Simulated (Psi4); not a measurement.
# GeClF (SMILES [F][Ge][Cl]) at B3LYP/6-31G(d) (Cartesian functions), part 2 of 2

Psi4 1.11.

### 3 The doublet cation: energy and gradient at UB3LYP/6-31G(d) (Cartesian functions)

File clfge.in:

```
memory 2200 MB

molecule {
  1 2
  F
  Ge 1 r2
  Cl 2 r3 1 a3

  r2 = 1.748003
  r3 = 2.179677
  a3 = 98.34974
  symmetry c1
}

set {
  basis                6-31G*
  reference            uks
  puream               false
  e_convergence        1e-09
  d_convergence        1e-08
  scf_type             pk
  dft_radial_points    99
  dft_spherical_points 590
  maxiter              100
}

energy_value, wavefunction = gradient('b3lyp', return_wfn=True)
```

Run with:

```console
$ psi4 -i clfge.in -o clfge.out -n 1
```

clfge.out:

```text
Psi4 1.11 release

gradient() will perform analytic gradient computation.

   => Loading Basis Set <=

    Name: 6-31G*
    Role: ORBITAL
    Keyword: BASIS

         ---------------------------------------------------------
                                   SCF
                              UKS Reference
                        1 Threads,   2098 MiB Core
         ---------------------------------------------------------

  ==> Geometry <==

    Molecular point group: c1
    Full point group: Cs

    Geometry (in Angstrom), charge = 1, multiplicity = 2:

       Center              X                  Y                   Z               Mass
    ------------   -----------------  -----------------  -----------------  -----------------
         F           -0.589677022639     1.574876726454     0.000000000000    18.998403162730
         GE          -0.589677022639    -0.173126273546     0.000000000000    73.921177761000
         CL           1.566895611995    -0.489648462148     0.000000000000    34.968852682000

  Running in c1 symmetry.

  Rotational constants: A =      0.41908  B =      0.12426  C =      0.09585 [cm^-1]
  Rotational constants: A =  12563.67139  B =   3725.36826  C =   2873.36170 [MHz]
  Nuclear repulsion =  246.377398601329787

  Charge       = 1
  Multiplicity = 2
  Electrons    = 57
  Nalpha       = 29
  Nbeta        = 28

  ==> Algorithm <==

  SCF Algorithm Type is PK.
  DIIS enabled.
  MOM disabled.
  Fractional occupation disabled.
  Guess Type is SAD.
  Energy threshold   = 1.00e-09
  Density threshold  = 1.00e-08
  Integral threshold = 1.00e-12

  ==> Primary Basis <==

  Basis Set: 6-31G*
    Blend: 6-31G*
    Number of shells: 26
    Number of basis functions: 69
    Number of Cartesian functions: 69
    Spherical Harmonics?: false
    Max angular momentum: 2

  ==> DFT Potential <==

   => LibXC <=

    Version 7.1.2

   => Composite Functional: B3LYP <=

    B3LYP Hyb-GGA Exchange-Correlation Functional

    Deriv               =              1
    GGA                 =           TRUE
    Meta                =          FALSE

    Exchange Hybrid     =           TRUE
    MP2 Hybrid          =          FALSE

   => Exchange Functionals <=

    0.0800   Slater exchange
    0.7200         Becke 88

   => Exact (HF) Exchange <=

    0.2000               HF

   => Correlation Functionals <=

    0.1900   Vosko, Wilk & Nusair (VWN5_RPA)
    0.8100   Lee, Yang & Parr

   => LibXC Density Thresholds  <==

    XC_HYB_GGA_XC_B3LYP:  1.00E-15

   => Molecular Quadrature <=

    Radial Scheme          =       TREUTLER
    Pruning Scheme         =           NONE
    Nuclear Scheme         =       TREUTLER

    Blocking Scheme        =         OCTREE
    BS radius alpha        =              1
    Pruning alpha          =              1
    Radial Points          =             99
    Spherical Points       =            590
    Total Points           =         166207
    Total Blocks           =           1310
    Max Points             =            256
    Max Functions          =             68
    Weights Tolerance      =       1.00E-15

  ==> Integral Setup <==

  Using in-core PK algorithm.
   Calculation information:
      Number of atoms:                   3
      Number of AO shells:              26
      Number of primitives:             85
      Number of atomic orbitals:        69
      Number of basis functions:        69

      Integral cutoff                 1.00e-12
      Number of threads:                 1

  Performing in-core PK
  Using 5834640 doubles for integral storage.
  We computed 53735 shell quartets total.
  Whereas there are 61776 unique shell quartets.

  ==> DiskJK: Disk-Based J/K Matrices <==

    J tasked:                  Yes
    K tasked:                  Yes
    wK tasked:                  No
    Memory [MiB]:             1325
    Schwarz Cutoff:          1E-12

  Cached 100.0% of DFT collocation blocks in 0.242 [GiB].

  Minimum eigenvalue in the overlap matrix is 6.0930971917E-04.
  Reciprocal condition number of the overlap matrix is 1.1016918175E-04.
    Using symmetric orthogonalization.

  ==> Pre-Iterations <==

  SCF Guess: Superposition of Atomic Densities via on-the-fly atomic UHF (no occupation information).

   -------------------------
    Irrep   Nso     Nmo
   -------------------------
     A         69      69
   -------------------------
    Total      69      69
   -------------------------

  ==> Iterations <==

                        Total Energy        Delta E     RMS |[F,P]|

   @UKS iter SAD: -2633.24255739979890   -2.63324e+03   0.00000e+00
   @UKS iter   1: -2635.01289800656650   -1.77034e+00   4.18769e-02 ADIIS/DIIS
   @UKS iter   2: -2632.47449364499244    2.53840e+00   7.33249e-02 ADIIS/DIIS
   @UKS iter   3: -2636.38924304118882   -3.91475e+00   8.88971e-03 ADIIS/DIIS
   @UKS iter   4: -2636.32647705151112    6.27660e-02   7.19540e-03 ADIIS/DIIS
   @UKS iter   5: -2636.48781801210225   -1.61341e-01   4.77710e-04 ADIIS/DIIS
   @UKS iter   6: -2636.48862815852181   -8.10146e-04   5.38930e-04 ADIIS/DIIS
   @UKS iter   7: -2636.48942805289835   -7.99894e-04   1.23299e-04 ADIIS/DIIS
   @UKS iter   8: -2636.48963050958628   -2.02457e-04   6.02386e-05 DIIS
   @UKS iter   9: -2636.48969553084498   -6.50213e-05   4.20061e-05 DIIS
   @UKS iter  10: -2636.48972683451893   -3.13037e-05   2.31343e-05 DIIS
   @UKS iter  11: -2636.48973459656509   -7.76205e-06   7.10155e-06 DIIS
   @UKS iter  12: -2636.48973529807063   -7.01506e-07   1.51444e-06 DIIS
   @UKS iter  13: -2636.48973531994943   -2.18788e-08   8.12661e-07 DIIS
   @UKS iter  14: -2636.48973532462151   -4.67207e-09   2.09363e-07 DIIS
   @UKS iter  15: -2636.48973532484933   -2.27828e-10   3.72812e-08 DIIS
   @UKS iter  16: -2636.48973532486298   -1.36424e-11   7.74558e-09 DIIS
  Energy and wave function converged.

  ==> Post-Iterations <==

   Electrons on quadrature grid:
      Nalpha   =   28.9999997854 ; deviation = -2.146e-07
      Nbeta    =   27.9999998465 ; deviation = -1.535e-07
      Ntotal   =   56.9999996320 ; deviation = -3.680e-07

   @Spin Contamination Metric:   6.767484561E-03
   @S^2 Expected:                7.500000000E-01
   @S^2 Observed:                7.567674846E-01
   @S   Expected:                5.000000000E-01
   @S   Observed:                5.000000000E-01

    Orbital Energies [Eh]
    ---------------------

    Alpha Occupied:

       1A   -399.122057     2A   -101.834709     3A    -50.174118
       4A    -44.700220     5A    -44.698776     6A    -44.697684
       7A    -24.960537     8A     -9.750081     9A     -7.517864
      10A     -7.503554    11A     -7.503415    12A     -6.598945
      13A     -4.772340    14A     -4.768279    15A     -4.765172
      16A     -1.578297    17A     -1.573372    18A     -1.572191
      19A     -1.569812    20A     -1.567008    21A     -1.412209
      22A     -1.103593    23A     -0.816352    24A     -0.702611
      25A     -0.671000    26A     -0.669375    27A     -0.598843
      28A     -0.595112    29A     -0.592031

    Alpha Virtual:

      30A     -0.367378    31A     -0.267909    32A     -0.239312
      33A     -0.115635    34A     -0.047072    35A     -0.032187
      36A      0.005306    37A      0.125777    38A      0.135332
      39A      0.162924    40A      0.194058    41A      0.256035
      42A      0.261362    43A      0.278682    44A      0.314299
      45A      0.421007    46A      0.591729    47A      0.594095
      48A      0.654593    49A      0.657958    50A      0.772052
      51A      0.970672    52A      1.018021    53A      1.038231
      54A      1.058783    55A      1.402732    56A      1.604788
      57A      1.609585    58A      1.693414    59A      1.710606
      60A      2.049872    61A      2.966395    62A      2.973499
      63A      3.012157    64A      3.039372    65A      3.176952
      66A      3.600956    67A      3.853125    68A      3.972658
      69A     86.346098

    Beta Occupied:

       1A   -399.121038     2A   -101.831287     3A    -50.173348
       4A    -44.699832     5A    -44.697786     6A    -44.696970
       7A    -24.955266     8A     -9.746898     9A     -7.507718
      10A     -7.501619    11A     -7.500747    12A     -6.596831
      13A     -4.770544    14A     -4.766356    15A     -4.763755
      16A     -1.575709    17A     -1.570757    18A     -1.569960
      19A     -1.567810    20A     -1.564657    21A     -1.399421
      22A     -1.080660    23A     -0.794186    24A     -0.670633
      25A     -0.664671    26A     -0.658312    27A     -0.591650
      28A     -0.581565

    Beta Virtual:

      29A     -0.496592    30A     -0.352715    31A     -0.247095
      32A     -0.225469    33A     -0.111831    34A     -0.038558
      35A     -0.029906    36A      0.009829    37A      0.140034
      38A      0.148052    39A      0.180212    40A      0.204084
      41A      0.266917    42A      0.269270    43A      0.288053
      44A      0.326385    45A      0.436939    46A      0.606225
      47A      0.608853    48A      0.674632    49A      0.677899
      50A      0.782703    51A      0.988277    52A      1.025966
      53A      1.041623    54A      1.067895    55A      1.410696
      56A      1.607789    57A      1.612645    58A      1.699566
      59A      1.719174    60A      2.059035    61A      2.974112
      62A      2.977420    63A      3.020726    64A      3.043944
      65A      3.184128    66A      3.609657    67A      3.858666
      68A      3.982297    69A     86.348131

    Final Occupation by Irrep:
              A
    DOCC [    28 ]
    SOCC [     1 ]
    NA   [    29 ]
    NB   [    28 ]

  @UKS Final Energy: -2636.48973532486298

   => Energetics <=

    Nuclear Repulsion Energy =            246.3773986013297872
    One-Electron Energy =               -4143.0194937595024385
    Two-Electron Energy =                1354.6753366715668108
    DFT Exchange-Correlation Energy =     -94.5229768382570370
    Empirical Dispersion Energy =           0.0000000000000000
    VV10 Nonlocal Energy =                  0.0000000000000000
    Total Energy =                      -2636.4897353248625222

  UHF NO Occupations:
  HONO-2 :   27  A 1.9994134
  HONO-1 :   28  A 1.9974612
  HONO-0 :   29  A 1.0000000
  LUNO+0 :   30  A 0.0025388
  LUNO+1 :   31  A 0.0005866
  LUNO+2 :   32  A 0.0001832
  LUNO+3 :   33  A 0.0000369

Computation Completed

Properties will be evaluated at   0.000000,   0.000000,   0.000000 [a0]

Properties computed using the SCF density matrix

 Multipole Moments:

 ------------------------------------------------------------------------------------
     Multipole            Electronic (a.u.)      Nuclear  (a.u.)        Total (a.u.)
 ------------------------------------------------------------------------------------

 L = 1.  Multiply by 2.5417464519 to convert [e a0] to [Debye]
 Dipole X            :         -5.1962202            4.6496097           -0.5466105
 Dipole Y            :         -1.4349233            0.5854862           -0.8494371
 Dipole Z            :          0.0000000            0.0000000            0.0000000
 Magnitude           :                                                    1.0101121

 ------------------------------------------------------------------------------------

	total time  =         12 seconds =       0.20 minutes

         ------------------------------------------------------------
                                   SCF GRAD
         ------------------------------------------------------------

  ==> Geometry <==

    Molecular point group: c1
    Full point group: Cs

    Geometry (in Angstrom), charge = 1, multiplicity = 2:

       Center              X                  Y                   Z               Mass
    ------------   -----------------  -----------------  -----------------  -----------------
         F           -0.589677022639     1.574876726454     0.000000000000    18.998403162730
         GE          -0.589677022639    -0.173126273546     0.000000000000    73.921177761000
         CL           1.566895611995    -0.489648462148     0.000000000000    34.968852682000

  Nuclear repulsion =  246.377398601329787

  ==> Basis Set <==

  Basis Set: 6-31G*
    Blend: 6-31G*
    Number of shells: 26
    Number of basis functions: 69
    Number of Cartesian functions: 69
    Spherical Harmonics?: false
    Max angular momentum: 2

  ==> DirectJKGrad: Integral-Direct SCF Gradients <==

    Gradient:                    1
    J tasked:                  Yes
    K tasked:                  Yes
    wK tasked:                  No
    Integrals threads:           1
    Schwarz Cutoff:          1E-12

  ==> DFT Potential <==

   => LibXC <=

    Version 7.1.2

   => Composite Functional: B3LYP <=

    B3LYP Hyb-GGA Exchange-Correlation Functional

    Deriv               =              1
    GGA                 =           TRUE
    Meta                =          FALSE

    Exchange Hybrid     =           TRUE
    MP2 Hybrid          =          FALSE

   => Exchange Functionals <=

    0.0800   Slater exchange
    0.7200         Becke 88

   => Exact (HF) Exchange <=

    0.2000               HF

   => Correlation Functionals <=

    0.1900   Vosko, Wilk & Nusair (VWN5_RPA)
    0.8100   Lee, Yang & Parr

   => LibXC Density Thresholds  <==

    XC_HYB_GGA_XC_B3LYP:  1.00E-15

   => Molecular Quadrature <=

    Radial Scheme          =       TREUTLER
    Pruning Scheme         =           NONE
    Nuclear Scheme         =       TREUTLER

    Blocking Scheme        =         OCTREE
    BS radius alpha        =              1
    Pruning alpha          =              1
    Radial Points          =             99
    Spherical Points       =            590
    Total Points           =         166207
    Total Blocks           =           1310
    Max Points             =            256
    Max Functions          =             68
    Weights Tolerance      =       1.00E-15

  -Total Gradient:
     Atom            X                  Y                   Z
    ------   -----------------  -----------------  -----------------
       1        0.012080928449     0.020228380723    -0.000000000000
       2       -0.016581871623    -0.029386322861    -0.000000000000
       3        0.004457798553     0.009174470612     0.000000000000

	total time  =          5 seconds =       0.08 minutes

    Psi4 run time: 0:00:17.15
```

It took 19 s on 1 thread of Intel Xeon Platinum 8259CL at 2.50GHz (Skylake/Cascade Lake), shared host; peak memory 0.52 GiB.

### 4 Results

What follows sums up all 2 parts.

At B3LYP/6-31G* (Cartesian functions):

| quantity | value |
| --- | --- |
| singlet GeClF: total energy | -2636.88773 Eh |
| singlet GeClF: dipole moment | 2.23 D |
| singlet GeClF: HOMO energy | -8.16 eV |
| singlet GeClF: LUMO energy | -2.98 eV |
| singlet GeClF: HOMO–LUMO gap | 5.18 eV |
| doublet cation: total energy | -2636.48974 Eh |
| doublet cation: HOMO energy (highest over α and β) | -15.83 eV |
| doublet cation: LUMO energy (lowest over α and β) | -13.51 eV |
| doublet cation: ⟨S²⟩ | 0.757 |
| doublet cation: largest force on an atom | 1.735 eV/Å |
| vertical ionisation energy (to the doublet cation) | 10.830 eV |

In words: The vertical ionisation energy comes to 10.83 eV (250 kcal/mol). The negative HOMO energy of the first species, 8.16 eV, lies 2.67 eV below that difference.
